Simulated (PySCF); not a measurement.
# C₇H₁₂O: runs on many settings, part 2 of 3

PySCF 2.14.0. Atoms count from 0. The steps go on from the part before.

**4. J couplings: PBE0/def2-SVP**

What the job is given:

```
{"job": {"kind": "j", "xc": "PBE0", "basis": "def2-SVP", "grid": 4}, "charge": 0, "multiplicity": 1}
O      2.543100    -0.141100    -0.226968
C      1.200325    -0.124737    -0.663056
C      0.627582     1.284792    -0.417903
C     -0.531935     1.034756     0.551167
C     -1.662786     0.345721    -0.221244
C     -1.094985    -1.063795    -0.484569
C      0.279666    -1.016665     0.190354
C      0.016197    -0.114799     1.395197
H      2.878905    -1.042225    -0.279797
H      1.157169    -0.411306    -1.724970
H      1.405723     1.892507     0.042954
H      0.306321     1.769337    -1.337951
H     -0.847444     1.924886     1.092202
H     -1.902476     0.874030    -1.143047
H     -2.568360     0.297628     0.384260
H     -1.717009    -1.833013    -0.026623
H     -1.014723    -1.286751    -1.548608
H      0.704804    -1.998611     0.401128
H      0.928996     0.147756     1.926005
H     -0.714219    -0.527733     2.088432
```

Method: PBE0/def2-SVP indirect spin-spin coupling, non-relativistic, gas phase.

What it wrote:

```text
coarse grid: 16128 points
cycle   1  E = -348.3789492258  dE =  1.156e+00  |g| = 6.574e-01  |ddm| = 4.651e+00
cycle   2  E = -348.3190360525  dE =  5.991e-02  |g| = 8.730e-01  |ddm| = 1.923e+00
cycle   3  E = -348.4719687068  dE = -1.529e-01  |g| = 5.444e-02  |ddm| = 1.220e+00
cycle   4  E = -348.4723670044  dE = -3.983e-04  |g| = 3.211e-02  |ddm| = 9.408e-02
cycle   5  E = -348.4725989673  dE = -2.320e-04  |g| = 7.256e-03  |ddm| = 5.064e-02
cycle   6  E = -348.4726099561  dE = -1.099e-05  |g| = 1.556e-03  |ddm| = 1.445e-02
cycle   7  E = -348.4726105017  dE = -5.455e-07  |g| = 3.041e-04  |ddm| = 2.007e-03
final grid: 417016 points
cycle   8  E = -348.5321979984  dE = -5.886e-05  |g| = 1.044e-02  |ddm| = 7.029e-02
cycle   9  E = -348.5321730838  dE =  2.491e-05  |g| = 1.496e-02  |ddm| = 3.204e-02
cycle  10  E = -348.5322245857  dE = -5.150e-05  |g| = 8.204e-04  |ddm| = 2.042e-02
cycle  11  E = -348.5322247158  dE = -1.302e-07  |g| = 3.303e-04  |ddm| = 1.664e-03
cycle  12  E = -348.5322247369  dE = -2.101e-08  |g| = 6.116e-05  |ddm| = 4.121e-04
cycle  13  E = -348.5322247376  dE = -7.199e-10  |g| = 1.770e-05  |ddm| = 1.273e-04
converged SCF energy = -348.5322247376

Indirect spin-spin couplings (Hz)
  i      j    bonds     total        FC       PSO       DSO        SD
  0 O    1 C    1     14.092    14.970    -0.734    -0.144         -
  0 O    2 C    2    -15.594   -15.539    -0.034    -0.021         -
  0 O    3 C    3     -1.176    -1.221     0.025     0.019         -
  0 O    4 C    4     -0.279    -0.293    -0.024     0.039         -
  0 O    5 C    3     -0.871    -1.067     0.159     0.037         -
  0 O    6 C    2     -2.562    -2.921     0.374    -0.015         -
  0 O    7 C    3     -0.135    -0.174     0.048    -0.008         -
  0 O    8 H    1    -83.871   -72.394   -11.034    -0.443         -
  0 O    9 H    2     -4.326    -4.054    -0.373     0.100         -
  0 O   10 H    3     -9.572    -9.336    -0.047    -0.189         -
  0 O   11 H    3     -3.866    -3.866    -0.154     0.153         -
  0 O   12 H    4     -0.213    -0.253    -0.112     0.153         -
  0 O   15 H    4     -0.628    -0.725    -0.087     0.183         -
  0 O   16 H    4      0.156     0.053    -0.019     0.122         -
  0 O   17 H    3     -1.449    -1.261    -0.167    -0.020         -
  0 O   18 H    4     -0.307    -0.329     0.190    -0.168         -
  0 O   19 H    4     -0.249    -0.318    -0.107     0.175         -
  1 C    2 C    1     85.804    85.917    -0.422     0.309         -
  1 C    3 C    2     -0.841    -0.823    -0.103     0.085         -
  1 C    4 C    3      0.934     0.907    -0.005     0.033         -
  1 C    5 C    2     -3.292    -3.234    -0.136     0.079         -
  1 C    6 C    1     78.341    78.842    -0.834     0.334         -
  1 C    7 C    2     -0.316    -0.265    -0.138     0.088         -
  1 C    8 H    2     -1.789    -1.820     0.409    -0.378         -
  1 C    9 H    1    183.925   182.831    -0.251     1.346         -
  1 C   10 H    2     -9.513    -9.704     0.078     0.114         -
  1 C   11 H    2     -3.962    -3.918    -0.117     0.074         -
  1 C   12 H    3      8.608     8.748     0.229    -0.369         -
  1 C   13 H    4     -0.382    -0.429     0.026     0.021         -
  1 C   14 H    4     -1.007    -0.923     0.262    -0.345         -
  1 C   15 H    3     11.230    11.311     0.248    -0.328         -
  1 C   16 H    3      6.178     6.019    -0.140     0.299         -
  1 C   17 H    2     -4.930    -4.908    -0.081     0.059         -
  1 C   18 H    3      1.531     1.511    -0.187     0.207         -
  1 C   19 H    3      8.209     8.354     0.248    -0.394         -
  2 C    3 C    1     72.650    72.763    -0.402     0.290         -
  2 C    4 C    2     -5.084    -4.957    -0.181     0.055         -
  2 C    5 C    3      0.663     0.644     0.000     0.019         -
  2 C    6 C    2      0.648     0.690    -0.111     0.069         -
  2 C    7 C    2      0.601     0.659    -0.126     0.067         -
  2 C    8 H    3     10.533    10.735     0.465    -0.666         -
  2 C    9 H    2     -3.040    -2.992    -0.069     0.021         -
  2 C   10 H    1    168.153   166.637     0.419     1.097         -
  2 C   11 H    1    167.536   165.947     0.522     1.066         -
  2 C   12 H    2     -3.330    -3.319     0.039    -0.051         -
  2 C   13 H    3      4.926     4.855    -0.132     0.202         -
  2 C   14 H    3      8.999     9.144     0.242    -0.387         -
  2 C   15 H    4     -0.876    -0.771     0.288    -0.393         -
  2 C   16 H    4     -0.333    -0.334     0.022    -0.021         -
  2 C   17 H    3      5.456     5.610     0.275    -0.429         -
  2 C   18 H    3      1.757     1.704    -0.112     0.166         -
  2 C   19 H    3      8.827     8.964     0.302    -0.439         -
  3 C    4 C    1     72.425    72.538    -0.392     0.278         -
  3 C    5 C    2     -1.185    -1.158    -0.085     0.059         -
  3 C    6 C    2      5.582     5.527    -0.057     0.111         -
  3 C    7 C    1     70.486    70.770    -0.574     0.290         -
  3 C    9 H    3      3.069     3.164     0.149    -0.244         -
  3 C   10 H    2     -6.710    -6.734    -0.023     0.047         -
  3 C   11 H    2     -5.848    -5.933     0.072     0.014         -
  3 C   12 H    1    193.485   192.010     0.284     1.191         -
  3 C   13 H    2     -6.415    -6.489     0.060     0.013         -
  3 C   14 H    2     -6.458    -6.461    -0.017     0.020         -
  3 C   15 H    3      1.031     1.122     0.182    -0.272         -
  3 C   16 H    3      2.080     2.178     0.166    -0.264         -
  3 C   17 H    3      9.640     9.752     0.338    -0.450         -
  3 C   18 H    2     -5.206    -5.216    -0.003     0.014         -
  3 C   19 H    2     -4.971    -4.975     0.017    -0.013         -
  4 C    5 C    1     76.972    76.549     0.171     0.252         -
  4 C    6 C    2     -1.295    -1.273    -0.085     0.062         -
  4 C    7 C    2      0.714     0.791    -0.136     0.060         -
  4 C    9 H    4     -0.292    -0.294     0.024    -0.021         -
  4 C   10 H    3      9.233     9.372     0.251    -0.390         -
  4 C   11 H    3      5.018     4.950    -0.113     0.180         -
  4 C   12 H    2     -3.014    -2.985     0.056    -0.085         -
  4 C   13 H    1    166.526   164.958     0.568     1.000         -
  4 C   14 H    1    166.862   165.274     0.607     0.981         -
  4 C   15 H    2     -7.232    -7.308     0.137    -0.061         -
  4 C   16 H    2     -5.471    -5.533     0.120    -0.058         -
  4 C   17 H    3      7.037     7.173     0.283    -0.420         -
  4 C   18 H    3      9.550     9.678     0.316    -0.443         -
  4 C   19 H    3      1.959     1.900    -0.059     0.119         -
  5 C    6 C    1     72.550    72.674    -0.410     0.286         -
  5 C    7 C    2      0.795     0.869    -0.134     0.059         -
  5 C    8 H    4     -0.433    -0.333     0.113    -0.213         -
  5 C    9 H    3      3.351     3.272    -0.154     0.233         -
  5 C   10 H    4     -0.584    -0.477     0.289    -0.397         -
  5 C   11 H    4     -0.253    -0.252     0.040    -0.041         -
  5 C   12 H    3      8.145     8.283     0.294    -0.433         -
  5 C   13 H    2     -5.501    -5.563     0.121    -0.060         -
  5 C   14 H    2     -7.065    -7.142     0.134    -0.057         -
  5 C   15 H    1    169.431   167.834     0.610     0.986         -
  5 C   16 H    1    164.059   162.450     0.598     1.011         -
  5 C   17 H    2     -3.687    -3.680     0.054    -0.061         -
  5 C   18 H    3      9.789     9.922     0.308    -0.442         -
  5 C   19 H    3      2.254     2.193    -0.052     0.114         -
  6 C    7 C    1     71.154    71.460    -0.603     0.298         -
  6 C    8 H    3      0.660     0.502     0.021     0.137         -
  6 C    9 H    2     -0.821    -0.807    -0.111     0.096         -
  6 C   10 H    3     -0.121    -0.029     0.160    -0.252         -
  6 C   11 H    3      3.183     3.284     0.159    -0.260         -
  6 C   12 H    3      8.979     9.092     0.336    -0.450         -
  6 C   13 H    3      2.270     2.365     0.169    -0.264         -
  6 C   14 H    3      0.830     0.910     0.171    -0.251         -
  6 C   15 H    2     -6.529    -6.533    -0.040     0.044         -
  6 C   16 H    2     -6.389    -6.499     0.071     0.038         -
  6 C   17 H    1    190.916   189.352     0.290     1.274         -
  6 C   18 H    2     -5.364    -5.385    -0.021     0.042         -
  6 C   19 H    2     -5.118    -5.118    -0.009     0.009         -
  7 C    9 H    3      4.793     4.930     0.284    -0.420         -
  7 C   10 H    3      0.626     0.600    -0.011     0.037         -
  7 C   11 H    3      7.979     8.101     0.308    -0.431         -
  7 C   12 H    2     -3.215    -3.175     0.051    -0.091         -
  7 C   13 H    3      7.466     7.608     0.291    -0.432         -
  7 C   14 H    3      0.378     0.387    -0.015     0.005         -
  7 C   15 H    3      0.325     0.335    -0.004    -0.006         -
  7 C   16 H    3      7.363     7.507     0.285    -0.428         -
  7 C   17 H    2     -2.757    -2.732     0.041    -0.066         -
  7 C   18 H    1    170.725   169.234     0.381     1.110         -
  7 C   19 H    1    171.580   170.009     0.485     1.085         -
  8 H    9 H    3      0.061     0.258     0.477    -0.673         -
  8 H   10 H    4     -0.546     0.258     1.893    -2.698         -
  8 H   11 H    4     -0.375     0.350     1.616    -2.341         -
  8 H   12 H    5     -0.346     0.217     1.254    -1.817         -
  8 H   13 H    6     -0.412    -0.002     0.932    -1.342         -
  8 H   14 H    6     -0.421     0.002     0.995    -1.418         -
  8 H   15 H    5     -0.364    -0.088     0.625    -0.901         -
  8 H   17 H    4      0.374    -0.223    -1.344     1.940         -
  8 H   19 H    5     -0.339     0.066     0.855    -1.260         -
  9 H   10 H    3      0.913     1.520     1.203    -1.810         -
  9 H   11 H    3      4.663     4.339    -0.519     0.843         -
  9 H   12 H    4     -0.882    -0.290     1.293    -1.885         -
  9 H   14 H    5     -0.417     0.023     1.020    -1.460         -
  9 H   15 H    4     -0.646    -0.274     0.837    -1.208         -
  9 H   16 H    4      0.330    -0.431    -1.587     2.348         -
  9 H   17 H    3      0.401     0.582     0.440    -0.620         -
  9 H   18 H    4     -0.996    -0.357     1.241    -1.880         -
  9 H   19 H    4      0.328     0.942     1.368    -1.982         -
 10 H   11 H    2    -13.261   -12.970     1.512    -1.803         -
 10 H   12 H    3      3.492     3.402    -0.068     0.158         -
 10 H   13 H    4     -0.231     0.172     0.894    -1.297         -
 10 H   14 H    4      1.515     2.022     1.222    -1.729         -
 10 H   15 H    5     -0.855    -0.312     1.272    -1.815         -
 10 H   16 H    5     -0.449     0.021     1.051    -1.520         -
 10 H   18 H    4      0.273    -0.171    -0.944     1.389         -
 10 H   19 H    4     -0.654    -0.156     1.092    -1.590         -
 11 H   12 H    3      0.219     0.459     0.544    -0.784         -
 11 H   13 H    4      0.157    -0.495    -1.416     2.068         -
 11 H   14 H    4     -0.367     0.053     0.906    -1.326         -
 11 H   15 H    5     -0.407     0.057     1.058    -1.522         -
 11 H   17 H    4     -1.073    -0.442     1.326    -1.956         -
 11 H   18 H    4     -0.659    -0.098     1.208    -1.770         -
 11 H   19 H    4      0.894     1.502     1.403    -2.011         -
 12 H   13 H    3      0.230     0.484     0.542    -0.796         -
 12 H   14 H    3      3.223     3.168    -0.029     0.085         -
 12 H   15 H    4     -0.386     0.122     1.101    -1.609         -
 12 H   16 H    4     -1.009    -0.405     1.323    -1.927         -
 12 H   17 H    4     -0.165     0.483     1.477    -2.125         -
 12 H   18 H    3      1.056     1.199     0.315    -0.458         -
 12 H   19 H    3      1.098     1.264     0.352    -0.517         -
 13 H   14 H    2    -12.542   -12.192     1.620    -1.969         -
 13 H   15 H    3      2.292     2.927     1.250    -1.885         -
 13 H   16 H    3      6.310     6.052    -0.365     0.623         -
 13 H   17 H    4     -0.941    -0.345     1.311    -1.908         -
 13 H   18 H    4      0.750     1.353     1.385    -1.988         -
 13 H   19 H    4     -0.686    -0.115     1.215    -1.786         -
 14 H   15 H    3      8.777     8.508    -0.378     0.646         -
 14 H   16 H    3      2.555     3.198     1.268    -1.911         -
 14 H   17 H    4     -0.546    -0.061     1.056    -1.541         -
 14 H   18 H    4     -0.678    -0.166     1.097    -1.608         -
 14 H   19 H    4      0.189    -0.154    -0.782     1.125         -
 15 H   16 H    2    -12.868   -12.529     1.600    -1.939         -
 15 H   17 H    3      3.727     3.633    -0.104     0.197         -
 15 H   18 H    4     -0.738    -0.225     1.101    -1.614         -
 15 H   19 H    4      0.151    -0.171    -0.734     1.056         -
 16 H   17 H    3      0.201     0.428     0.515    -0.742         -
 16 H   18 H    4      0.595     1.200     1.386    -1.991         -
 16 H   19 H    4     -0.740    -0.173     1.220    -1.787         -
 17 H   18 H    3      1.158     1.261     0.269    -0.372         -
 17 H   19 H    3      0.972     1.105     0.300    -0.433         -
 18 H   19 H    2    -10.529   -10.183     1.587    -1.934         -
```

Run time: 90 s. Hardware: 1 thread of Arm Neoverse N1, shared host; peak memory 0.9 GiB.

The basis is not made for couplings: without tight functions at the nuclei these values are rough.

Couplings of 1 Hz or more, nine at most for each number of bonds (isotopes 13C, 1H, 17O):

```csv
pair,bonds,J (Hz),Fermi contact (Hz),dihedral (°)
C3–H12,1,193.5,192.0,–
C6–H17,1,190.9,189.4,–
C1–H9,1,183.9,182.8,–
C7–H19,1,171.6,170.0,–
C7–H18,1,170.7,169.2,–
C5–H15,1,169.4,167.8,–
C2–H10,1,168.2,166.6,–
C2–H11,1,167.5,165.9,–
C4–H14,1,166.9,165.3,–
O0–C2,2,-15.6,-15.5,–
H10–H11,2,-13.3,-13.0,–
H15–H16,2,-12.9,-12.5,–
H13–H14,2,-12.5,-12.2,–
H18–H19,2,-10.5,-10.2,–
C1–H10,2,-9.5,-9.7,–
C4–H15,2,-7.2,-7.3,–
C5–H14,2,-7.1,-7.1,–
C3–H10,2,-6.7,-6.7,–
C1–H15,3,11.2,11.3,169
C2–H8,3,10.5,10.7,173
C5–H18,3,9.8,9.9,-172
C3–H17,3,9.6,9.8,180
O0–H10,3,-9.6,-9.3,-1
C4–H18,3,9.6,9.7,172
C4–H10,3,9.2,9.4,172
C2–H14,3,9.0,9.1,-171
C6–H12,3,9.0,9.1,-180
H10–H14,4,1.5,2.0,–
H11–H17,4,-1.1,-0.4,–
H12–H16,4,-1.0,-0.4,–
C1–H14,4,-1.0,-0.9,–
```

The spin-dipole term was not solved, so all couplings lack that part.

The response was solved for the nuclei of C, H alone, so couplings that need other nuclei can be missing.

Quadrupole couplings from the field gradients of the same density:

```csv
atom,isotope,eQq/h (MHz),η
O0,17O,11.0,0.92
```

Shifts (B97-2/pcSseg-1, unscaled) and these couplings together give the proton spectrum at 400 MHz below.

¹H NMR δ 3.88 (m, 1H), 2.09 (m, 1H), 1.74 (dq, J = 10.5, 1.1 Hz, 1H), 1.68 (m, 1H), 1.62 (m, 1H), 1.52 (m, 1H), 1.51 (m, 1H), 1.50 (m, 1H), 0.99 (m, 1H), 0.99 (m, 1H), 0.95 (dt, J = 10.5, 1.0 Hz, 1H), 0.39 (br s, 1H).

[end of part 2 of 3]
